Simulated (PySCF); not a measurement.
**AgH (SMILES [AgH]): BHLYP/def2-TZVPP (core potential)**

What is the vertical ionisation energy of AgH at BHLYP/def2-TZVPP (core potential)? 

The results are computed with PySCF 2.14.0.

2 further runs of the same task are left out: 2 set aside as unsound or not needed.

## 1. Starting point

AgH: 2 atoms, total charge 0, spin state singlet. As SMILES, `[AgH]`. The bond length is the measured one.

Bond lengths: Ag1–H2 1.618 Å.

## 2. A single-point energy at BHLYP/def2-TZVPP (core potential)

The input, calc.py:

```python
from pyscf import gto, dft

mol = gto.M(
    atom='''
Ag     0.000000     0.000000     0.000000
H      0.000000     0.000000     3.057766
''',
    basis='def2-tzvpp',
    unit='bohr',
    spin=0,
    ecp={'Ag': 'def2-svp'},
    max_memory=1860,
    charge=0,
    verbose=3,
)

mf = dft.RKS(mol, xc='bhandhlyp')
mf.conv_tol = 1e-10
mf.grids.level = 5
mf.kernel()
if not mf.converged:
    mf = mf.newton().run(mf.mo_coeff, mf.mo_occ)

energy = mf.e_tot
print('E = %.10f Eh' % energy)
```

The run is started by

```bash
$ OMP_NUM_THREADS=1 python calc.py
```

The program printed:

```text
converged SCF energy = -147.457775515857
E = -147.4577755159 Eh
```

Run time: 4.5 s. Hardware: 1 thread of Arm Neoverse V1, shared host; peak memory 0.33 GiB.

## 3. The doublet cation

The input, input.py:

```python
from pyscf import gto, dft

mol = gto.M(
    atom='''
Ag     0.000000     0.000000     0.000000
H      0.000000     0.000000     3.057766
''',
    spin=1,
    charge=1,
    basis='def2-tzvpp',
    verbose=4,
    max_memory=1860,
    ecp={'Ag': 'def2-svp'},
    unit='bohr',
)

mf = dft.UKS(mol, xc='bhandhlyp')
mf.conv_tol = 1e-10
mf.grids.level = 5
mf.kernel()
if not mf.converged:
    mf = mf.newton().run(mf.mo_coeff, mf.mo_occ)

e_final = mf.e_tot
print('Final energy', e_final)
```

The run is started by

```bash
$ OMP_NUM_THREADS=1 python input.py
```

The program printed:

```text
PySCF version 2.14.0

[INPUT] num. atoms = 2
[INPUT] num. electrons = 19
[INPUT] charge = 1
[INPUT] spin (= nelec alpha-beta = 2S) = 1
[INPUT] symmetry False subgroup None
[INPUT] Mole.unit = bohr
[INPUT] Symbol           X                Y                Z      unit          X                Y                Z       unit  Magmom
[INPUT]  1 Ag     0.000000000000   0.000000000000   0.000000000000 AA    0.000000000000   0.000000000000   0.000000000000 Bohr   0.0
[INPUT]  2 H      0.000000000000   0.000000000000   1.618100083526 AA    0.000000000000   0.000000000000   3.057766000000 Bohr   0.0

nuclear repulsion = 6.21368672422939
number of shells = 22
number of NR pGTOs = 97
number of NR cGTOs = 70
basis = def2-tzvpp
ecp = {'Ag': 'def2-svp'}

[... 34 lines left out ...]
WARN: HOMO -0.834577687945126 >= LUMO -0.834577687945128
[... 4 lines left out ...]
WARN: beta  nocc = 9  HOMO -0.219465705551348 >= LUMO -0.21946570526651
[... 1 line left out ...]
WARN: HOMO -0.219465705551348 >= LUMO -0.21946570526651
[... 50 lines left out ...]
converged SCF energy = -147.122068728676  <S^2> = 0.76075403  2S+1 = 2.0107253
Final energy -147.12206872867577
```

Wall time 7.2 s (1 thread of Arm Neoverse V1, shared host); peak memory 0.33 GiB.

## 4. Summary of results

Level: BHLYP/def2-TZVPP (core potential).

```
                                          quantity          value
                         singlet AgH: total energy  -147.45778 Eh
                        singlet AgH: dipole moment         3.24 D
                          singlet AgH: HOMO energy       -7.73 eV
                          singlet AgH: LUMO energy       -1.44 eV
                        singlet AgH: HOMO–LUMO gap        6.29 eV
                      doublet cation: total energy  -147.12207 Eh
doublet cation: HOMO energy (highest over α and β)      -16.95 eV
 doublet cation: LUMO energy (lowest over α and β)      -10.71 eV
                              doublet cation: ⟨S²⟩          0.761
vertical ionisation energy (to the doublet cation)       9.135 eV
```

What this shows: The vertical ionisation energy comes to 9.14 eV (881 kJ/mol). −ε(HOMO) before ionisation, 7.73 eV, is 1.41 eV below this ionisation energy.
